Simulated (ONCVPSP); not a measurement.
# An ONCV potential for Si, from input to tests

Task: generate the file, and judge it by its errors in other configurations, its logarithmic derivatives, its ghosts and its cutoff.

The numbers are computed with ONCVPSP 4.0.1.1 (patched build) (PBE, scalar-relativistic, spin-unpolarised reference atom).

**1. Settings**

Typed settings, in words:

| Quantity | Value |
| --- | --- |
| element | silicon (Si, Z = 14) |
| type | optimised norm-conserving Vanderbilt (ONCV) |
| frozen core | [Ne] |
| valence charge | 4 |
| reference configuration | 3s2 3p2 |
| partial waves | 3s: rc 1.80 bohr, ncon 4, nbas 7, qcut 4.7 1/bohr, 3 projectors, debl 2.6 Ha; 3p: rc 1.46 bohr, ncon 4, nbas 8, qcut 4.3 1/bohr, 2 projectors, debl 3.6 Ha; d scattering state at 0.27 Ha: rc 1.70 bohr, ncon 4, nbas 7, qcut 5.7 1/bohr, 2 projectors, debl 3.6 Ha |
| local potential | polynomial inside 1.40 bohr (lpopt 5, dvloc0 3 Ha) |
| core correction | not asked for |

**2. The generation run**

Input file Si.dat:

```
# ATOM AND REFERENCE CONFIGURATION
# atsym  z   nc   nv     iexc    psfile
  Si 14.00    3    2        4      upf
#
#   n    l    f
    1    0    2.00
    2    0    2.00
    2    1    6.00
    3    0    2.00
    3    1    2.00
#
# PSEUDOPOTENTIAL AND OPTIMIZATION
# lmax
    2
#
#   l,   rc,      ep,       ncon, nbas, qcut
    0    1.80    0.00    4    7    4.70
    1    1.46    0.00    4    8    4.30
    2    1.70    0.27    4    7    5.70
#
# LOCAL POTENTIAL
# lloc, lpopt,  rc(5),   dvloc0
    4    5    1.40    3.00
#
# VANDERBILT-KLEINMAN-BYLANDER PROJECTORs
# l, nproj, debl
    0    3    2.60
    1    2    3.60
    2    2    3.60
#
# MODEL CORE CHARGE
# icmod, fcfact, rcfact
    0    0.00    0.00
#
# LOG DERIVATIVE ANALYSIS
# epsh1, epsh2, depsh
   -2.00    5.00    0.02
#
# OUTPUT GRID
# rlmax, drl
    6.00    0.01
#
# TEST CONFIGURATIONS
# ncnf
    4
# nvcnf
#   n    l    f
    2
    3    0    2.00
    3    1    1.00
#
    2
    3    0    2.00
    3    1    0.00
#
    2
    3    0    1.00
    3    1    0.00
#
    2
    3    0    1.00
    3    1    2.00
#
```

Command:

```
$ oncvpsp.x < Si.dat > Si.out
```

What the program wrote to Si.out (without the consistency checks and plot data):

```text
ONCVPSP  (Optimized Norm-Conservinng Vanderbilt PSeudopotential)
scalar-relativistic version 4.0.1.1, modified

#   n    l    f        energy (Ha)
    1    0    2.00    -6.5631993E+01
    2    0    2.00    -5.1265474E+00
    2    1    6.00    -3.5117357E+00
    3    0    2.00    -3.9736459E-01
    3    1    2.00    -1.4998149E-01

Reference configufation results
  iterations    26
  all-electron total energy (Ha)   -2.89836820D+02

Begin loop to  construct optimized pseudo wave functions
and semi-local pseudopoentials for all angular momenta

   Wellstate for l =  0  n =  5
     eigenvalue =   2.2026
     asymptotic potential =   2.7026
     half-point radius =  3.6785

   Wellstate for l =  0  n =  6
     eigenvalue =   4.8026
     asymptotic potential =   5.3026
     half-point radius =  3.4128

Calculating optimized projector #   1

 for l=   0

    Fraction of norm inside rc  0.375305
    Optimizing pswf for qcut=   4.70 a_B^-1,  ecut=  11.03 Ha
    Residual kinetic energy error=  5.15D-05 Ha

    Energy error per electron        Cutoff
         Ha          eV             Ha
         0.01000     0.27211        5.40
         0.00100     0.02721        8.12
         0.00010     0.00272       10.56
         0.00001     0.00027       20.77

Calculating optimized projector #   2

 for l=   0

    Fraction of norm inside rc  0.114477
    Optimizing pswf for qcut=   4.70 a_B^-1,  ecut=  11.03 Ha
    Residual kinetic energy error=  3.67D-04 Ha

    Energy error per electron        Cutoff
         Ha          eV             Ha
         0.01000     0.27211        7.70
         0.00100     0.02721        9.93
         0.00010     0.00272       17.90
         0.00001     0.00027       46.06

Calculating optimized projector #   3

 for l=   0

    Fraction of norm inside rc  0.103156
    Optimizing pswf for qcut=   4.70 a_B^-1,  ecut=  11.03 Ha
    Residual kinetic energy error=  8.42D-03 Ha

    Energy error per electron        Cutoff
         Ha          eV             Ha
         0.01000     0.27211       11.31
         0.00100     0.02721       40.43
         0.00010     0.00272       68.74
         0.00001     0.00027       77.27

   Wellstate for l =  1  n =  5
     eigenvalue =   3.4500
     asymptotic potential =   3.9500
     half-point radius =  3.0662

Calculating optimized projector #   1

 for l=   1

    Fraction of norm inside rc  0.101722
    Optimizing pswf for qcut=   4.31 a_B^-1,  ecut=   9.28 Ha
    Residual kinetic energy error=  9.69D-04 Ha

    Energy error per electron        Cutoff
         Ha          eV             Ha
         0.01000     0.27211        2.13
         0.00100     0.02721        4.83
         0.00010     0.00272       85.21
         0.00001     0.00027      101.41

Calculating optimized projector #   2

 for l=   1

    Fraction of norm inside rc  0.118351
    Optimizing pswf for qcut=   4.31 a_B^-1,  ecut=   9.28 Ha
    Residual kinetic energy error=  6.09D-02 Ha

    Energy error per electron        Cutoff
         Ha          eV             Ha
         0.01000     0.27211       73.11
         0.00100     0.02721      123.69
         0.00010     0.00272      155.25
         0.00001     0.00027      215.12

   Wellstate for l =  2  n =  3
     eigenvalue =   0.2700
     asymptotic potential =   0.7700
     half-point radius =  4.4917

   Wellstate for l =  2  n =  5
     eigenvalue =   3.8700
     asymptotic potential =   4.3700
     half-point radius =  3.0202

Calculating optimized projector #   1

 for l=   2

    Fraction of norm inside rc  0.136979
    Optimizing pswf for qcut=   5.70 a_B^-1,  ecut=  16.24 Ha
    Residual kinetic energy error=  3.11D-04 Ha

    Energy error per electron        Cutoff
         Ha          eV             Ha
         0.01000     0.27211        7.98
         0.00100     0.02721       13.52
         0.00010     0.00272       28.72
         0.00001     0.00027       56.42

Calculating optimized projector #   2

 for l=   2

    Fraction of norm inside rc  0.167433
    Optimizing pswf for qcut=   5.70 a_B^-1,  ecut=  16.24 Ha
    Residual kinetic energy error=  3.24D-02 Ha

    Energy error per electron        Cutoff
         Ha          eV             Ha
         0.01000     0.27211       19.93
         0.00100     0.02721       60.15
         0.00010     0.00272       76.49
         0.00001     0.00027       86.06

Construct Vanderbilt / Kleinmman-Bylander projectors

B matrix Hermiticity error, ll=   0
   1   2   -1.1593E-04
   1   3    1.6782E-04
   2   3    1.1043E-04

  Orthonormal projector coefficients  1.1055E+01  2.9357E+00  2.7534E-01

B matrix Hermiticity error, ll=   1
   1   2   -1.2288E-04

  Orthonormal projector coefficients  8.6358E+01  1.4370E+00

B matrix Hermiticity error, ll=   2
   1   2   -6.1109E-05

  Orthonormal projector coefficients -4.9816E+00 -1.4341E+00

Pseudoatom total energy   -3.741243

Diagnostic tests using Vanderbilt-Kleinman-Bylander pseudopotentials
  1 or more projectors used as specified by nproj input data

   l    rcore       rmatch      e in        delta e   norm test  slope test

   0   1.8104438   1.8654128  -0.3973646  -0.0000018   1.0000292   1.0000694
   0   1.8104438   1.8654128   2.2026354   0.0000059   1.0001777   1.0001777
   0   1.8104438   1.8654128   4.8026354   0.0001235   1.0002356   1.0002356

   1   1.4684384   1.5130234  -0.1499815   0.0000035   1.0000278   1.0000226
   1   1.4684384   1.5130234   3.4500185   0.0000044   1.0002221   1.0002221

   2   1.7053175   1.7570946   0.2700000   0.0000076   1.0000231   1.0000231
   2   1.7053175   1.7570946   3.8700000   0.0000456   1.0001087   1.0001087

 Testing for bound ghosts
   n   l    E NL Schr. Eq   E Basis Diag.   E Cutoff

   1   0       -0.397366       -0.392522     79.53

   2   1       -0.149978       -0.082297    138.94

 Testing for highly-localized positive-energy ghosts
       l    <radius>/rc     E Basis Diag.   E Cutoff

       0        0.970438        8.886170     79.53  WARNING - GHOST(+)

       1        0.988241       27.954488    138.94  WARNING - GHOST(+)

       1        0.611878      169.646102    138.94  WARNING - GHOST(+)

Test configuration 0

   n   l     f        eae           eps        diff
   1   0  2.0000  -65.63199305
   2   0  2.0000   -5.12654738
   2   1  6.0000   -3.51173570
   3   0  2.0000   -0.39736459   -0.39736637   -1.78D-06
   3   1  2.0000   -0.14998149   -0.14997802    3.47D-06

    Total energies and differences
      AE_ref= -2.89836820D+02  AE_tst= -2.89836820D+02  dif=  0.00D+00
      PS_ref= -3.74124279D+00  PS_tst= -3.74124279D+00  dif=  3.55D-15
      PSP excitation error= -3.55D-15

Test configuration 1

   n   l     f        eae           eps        diff
   1   0  2.0000  -65.98789348
   2   0  2.0000   -5.47570426
   2   1  6.0000   -3.86146401
   3   0  2.0000   -0.69950321   -0.69954345   -4.02D-05
   3   1  1.0000   -0.42834919   -0.42847908   -1.30D-04

    Total energies and differences
      AE_ref= -2.89836820D+02  AE_tst= -2.89552380D+02  dif=  2.84D-01
      PS_ref= -3.74124279D+00  PS_tst= -3.45673710D+00  dif=  2.85D-01
      PSP excitation error= -6.54D-05

Test configuration 2

   n   l     f        eae           eps        diff
   1   0  2.0000  -66.43699071
   2   0  2.0000   -5.90942986
   2   1  6.0000   -4.29635628
   3   0  2.0000   -1.04868596   -1.04845773    2.28D-04

    Total energies and differences
      AE_ref= -2.89836820D+02  AE_tst= -2.88964655D+02  dif=  8.72D-01
      PS_ref= -3.74124279D+00  PS_tst= -2.86878734D+00  dif=  8.72D-01
      PSP excitation error= -2.90D-04

Test configuration 3

   n   l     f        eae           eps        diff
   1   0  2.0000  -67.01663042
   2   0  2.0000   -6.46352154
   2   1  6.0000   -4.85157200
   3   0  1.0000   -1.45115744   -1.44407807    7.08D-03

    Total energies and differences
      AE_ref= -2.89836820D+02  AE_tst= -2.87716225D+02  dif=  2.12D+00
      PS_ref= -3.74124279D+00  PS_tst= -1.62281970D+00  dif=  2.12D+00
      PSP excitation error=  2.17D-03

Test configuration 4

   n   l     f        eae           eps        diff
   1   0  2.0000  -66.04811752
   2   0  2.0000   -5.53439407
   2   1  6.0000   -3.91967389
   3   0  1.0000   -0.72644023   -0.72571385    7.26D-04
   3   1  2.0000   -0.45152759   -0.45137508    1.53D-04

    Total energies and differences
      AE_ref= -2.89836820D+02  AE_tst= -2.89279311D+02  dif=  5.58D-01
      PS_ref= -3.74124279D+00  PS_tst= -3.18398181D+00  dif=  5.57D-01
      PSP excitation error=  2.48D-04
```

It took 4.5 s on 1 thread of Neoverse-N1, shared host.

Partial waves on a coarse radial grid (AE all-electron, PS pseudo):

```tsv
r (bohr)	3p AE	3p PS
0.090	-0.0876	0.0027
0.180	-0.1964	0.0118
0.270	-0.2521	0.0282
0.360	-0.2537	0.0515
0.450	-0.2158	0.0794
0.540	-0.1535	0.1100
0.630	-0.0781	0.1437
0.720	0.0025	0.1817
0.810	0.0831	0.2236
0.900	0.1605	0.2662
0.990	0.2327	0.3057
1.080	0.2986	0.3417
1.170	0.3577	0.3774
1.260	0.4102	0.4160
1.350	0.4562	0.4569
1.440	0.4960	0.4960
1.530	0.5297	0.5296
1.620	0.5574	0.5574
1.710	0.5797	0.5797
1.800	0.5970	0.5970
1.890	0.6096	0.6096
1.980	0.6180	0.6180
2.070	0.6227	0.6227
2.160	0.6240	0.6240
2.250	0.6225	0.6225
2.340	0.6184	0.6184
```

**3. Transferability, from the output's test configurations**

The tests as a table, with energies relative to 3s2 3p2.

```csv
valence configuration,charge,ΔE all-electron (eV),error AE − PS (meV)
3s2 3p1,+1,7.740,-1.8
3s2 3p0,+2,23.733,-7.9
3s1 3p0,+3,57.704,+59
3s1 3p2,+1,15.171,+6.7
```

**4. Logarithmic derivatives**

Taken from the files of the generation run. The phase is arctan(r·R′/R) of the radial function R, unwrapped, with energies in Ha. A pole is an energy at which the radial function vanishes at the test radius. The pseudo phase is shifted by a multiple of π to meet the all-electron one at the reference energy. Levels narrower than the energy grid can be missing from the poles. The last column is the largest difference on the grid between −0.5 and +0.5 Ha.

| channel | radius (bohr) | reference (Ha) | poles AE | poles PS | window around the reference with phases within 0.05 rad (Ha) | largest difference near zero (rad) |
| --- | --- | --- | --- | --- | --- | --- |
| s | 1.83 | -0.40 | 1.58 | 1.58 | the whole range | 0.000 |
| p | 1.49 | -0.15 | 4.08 | 4.07 | the whole range | 0.003 |
| d | 1.73 | 0.27 | 2.52 | 2.52 | the whole range | 0.000 |

Phases (rad) along the scan:

```tsv
E (Ha)	p AE	p PS	d AE	d PS
-1.98	1.097	1.068	1.190	1.190
-1.62	1.012	0.992	1.142	1.142
-1.26	0.898	0.884	1.076	1.076
-0.90	0.732	0.725	0.978	0.978
-0.54	0.481	0.479	0.820	0.820
-0.18	0.114	0.114	0.538	0.539
0.18	-0.324	-0.326	0.039	0.039
0.54	-0.701	-0.705	-0.574	-0.574
0.90	-0.960	-0.965	-0.994	-0.994
1.26	-1.130	-1.135	-1.228	-1.228
1.62	-1.245	-1.249	-1.369	-1.369
1.98	-1.328	-1.331	-1.465	-1.465
2.34	-1.390	-1.392	-1.539	-1.539
2.70	-1.440	-1.440	-1.603	-1.603
3.06	-1.480	-1.481	-1.667	-1.667
3.42	-1.515	-1.515	-1.739	-1.739
3.78	-1.546	-1.547	-1.835	-1.835
4.14	-1.575	-1.576	-1.988	-1.988
4.50	-1.603	-1.606	-2.301	-2.299
4.86	-1.630	-1.637	-3.032	-3.020
```

**5. Convergence and ghost test**

Read off the output, the cutoffs (Ha) at which the residual kinetic energy of the hardest occupied pseudo-wave falls to 1 and 0.1 mHa per electron: 8.1 Ha and 85 Ha.

The program's own ghost test: no bound ghost flagged; GHOST(+) flagged for s at 241.8 eV, p at 760.7 eV, p at 4616.3 eV.

Cutoff (Ha) at which the first wave of each channel reaches a given error (Ha per electron):

```tsv
error	s	p	d
1.0e-02	5.4	2.1	8.0
3.2e-03	6.9	2.8	10.9
1.0e-03	8.1	4.8	13.5
3.2e-04	9.2	52.3	16.4
1.0e-04	10.6	85.2	28.7
3.2e-05	12.2	93.9	50.1
1.0e-05	20.8	101.4	56.4
```

**6. Outcome**

| quantity | value |
| --- | --- |
| cutoffs for 1 and 0.1 mHa per electron, occupied waves | 8.1 Ha and 85 Ha |
| bound ghosts | none found |
| GHOST(+) flags | s at 242 eV, p at 761 eV (1 near or above the test basis's cutoff) |
| largest test error (AE − PS) | +59 meV, for 3s1 3p0 |
| largest phase difference near zero energy, channels read | 0.003 rad |

The worst unpolarised test, 3s1 3p0, is off by 59 meV on 57.7 eV; by total energies transferability rates as fair. That test lies far up in energy; among those under 40 eV, nearer to bonding, the largest error is 7.9 meV. The potential is soft on the atom at that tolerance: the looser tolerance needs 8.1 Ha. The tighter tolerance needs 85 Ha, and converged work needs a cutoff nearer that. At the looser tolerance the 3s wave is the slowest; 3p needs 5 Ha. That counts occupied waves only; other projectors can need more. It is free of bound ghosts as far as tested. Near zero energy the phases of the channels with partial waves agree within 0.003 rad. The program also flags highly localised states, GHOST(+) (s, p). These are tests on the free atom; a crystal test is still owed.
